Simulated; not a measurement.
**HfGa2SeS2: what a guessed cell relaxes into**

Where does this trial cell of HfGa2SeS2 go when cell and atoms are let free?

Method: DFT PBE, scalar-relativistic, plane waves, PAW.

1 further run of the same task is left out (it didn't finish).

### 1 Starting point

Symmetry: P4/mmm, No. 123, tetragonal system. The conventional cell has a = 4.494 Å, b = 4.494 Å, c = 5.769 Å, α = 90.00°, β = 90.00°, γ = 90.00°. Around Hf (site symmetry 4/mmm) lie 2 Se at 2.88 Å. Ga (site symmetry 4mm) is surrounded by 1 Ga at 2.55 Å and 4 S at 2.76 Å. Around Se (site symmetry 4/mmm) lie 4 S at 2.25 Å and 2 Hf at 2.88 Å. Around S (site symmetry mmm) lie 2 Se at 2.25 Å and 4 Ga at 2.76 Å.

Structure file:

```cif
data_structure
_symmetry_space_group_name_H-M 'P 1'
_symmetry_Int_Tables_number 1
_cell_length_a 4.4944
_cell_length_b 4.4944
_cell_length_c 5.7694
_cell_angle_alpha 90.000
_cell_angle_beta 90.000
_cell_angle_gamma 90.000
_cell_volume 116.54
loop_
_atom_site_label
_atom_site_type_symbol
_atom_site_fract_x
_atom_site_fract_y
_atom_site_fract_z
_atom_site_occupancy
Hf1 Hf 0.00000 0.00000 0.50000 1
Ga1 Ga 0.50000 0.50000 0.27880 1
Ga2 Ga 0.50000 0.50000 0.72120 1
Se1 Se 0.00000 0.00000 0.00000 1
S1 S 0.00000 0.50000 0.00000 1
S2 S 0.50000 0.00000 0.00000 1
```

Recipe of the guess: species swapped into a database cell of PrSi2Mo2C (P4/mmm, No. 123), with Hf on the Pr sites, Ga on the Si sites, S on the Mo sites and Se on the C sites. Its size is a rough estimate.

### 2 The guess as it stands, on a coarse mesh

Contents of input.yaml:

```yaml
crystal:
  lattice:
    - [4.49441185, 0.0, 0.0]
    - [0.0, 4.49441185, 0.0]
    - [0.0, 0.0, 5.76938722]
  atoms:
    - { symbol: Hf, position: [0.0, 0.0, 0.5] }
    - { symbol: Ga, position: [0.5, 0.5, 0.27880001] }
    - { symbol: Ga, position: [0.5, 0.5, 0.72119999] }
    - { symbol: Se, position: [0.0, 0.0, 0.0] }
    - { symbol: S, position: [0.0, 0.5, 0.0] }
    - { symbol: S, position: [0.5, 0.0, 0.0] }
basis:
  ecutwfc: 420
kpoints:
  mp_grid: { grid: [4, 4, 4] }
hamiltonian:
  xc: pbe
scf:
  occupations: { method: gaussian, width: 0.1 }
  lower_state_search: "off"
output:
  forces: true
  stress: true
  eigenvalues: true
```

Run with:

```console
$ dft run input.yaml --threads 1 --pin off --max-ram 2560MiB --backend cpu --events-out ev --progress --plain --runs-dir out
```

Standard output, shortened:

```text
[...]
SCF converged after 9 iterations
Free energy (F): -30557.088575 eV
[...]
E sigma→0 (E₀):  -30557.079056 eV
Entropy (-TS):   -0.019039 eV (-3.173 meV/atom)
Fermi energy:    11.827510 eV
[...]
--- Forces (eV/Å), atoms counted from 1 ---
  atom   1  Hf    -0.00000000     0.00000000     0.00000000
  atom   2  Ga     0.00000000     0.00000000     0.14897848
  atom   3  Ga     0.00000000     0.00000000    -0.14897848
  atom   4  Se    -0.00000000     0.00000000     0.00000000
  atom   5  S      0.00000000    -0.00000000     0.00000000
  atom   6  S     -0.00000000     0.00000000     0.00000000
[...]
--- Stress (GPa, compression-positive) ---
       14.752527       0.000000       0.000000
        0.000000      14.752527       0.000000
        0.000000       0.000000      -3.731516
  P = ⅓ Tr σ = 8.5912 GPa (85.912 kbar)
--- Band table (eV; the first three rows and the last of 18) ---
[...]
```

Run time: 2.6 s. Hardware: 1 thread of AMD EPYC 9R45 (Zen 5), shared host; peak memory 0.51 GiB.

From the probe: pressure 8.6 GPa, largest force 0.15 eV/Å, gap on this mesh none (metal). A cheap, loose relaxation comes first.

[end of part 1 of 3]
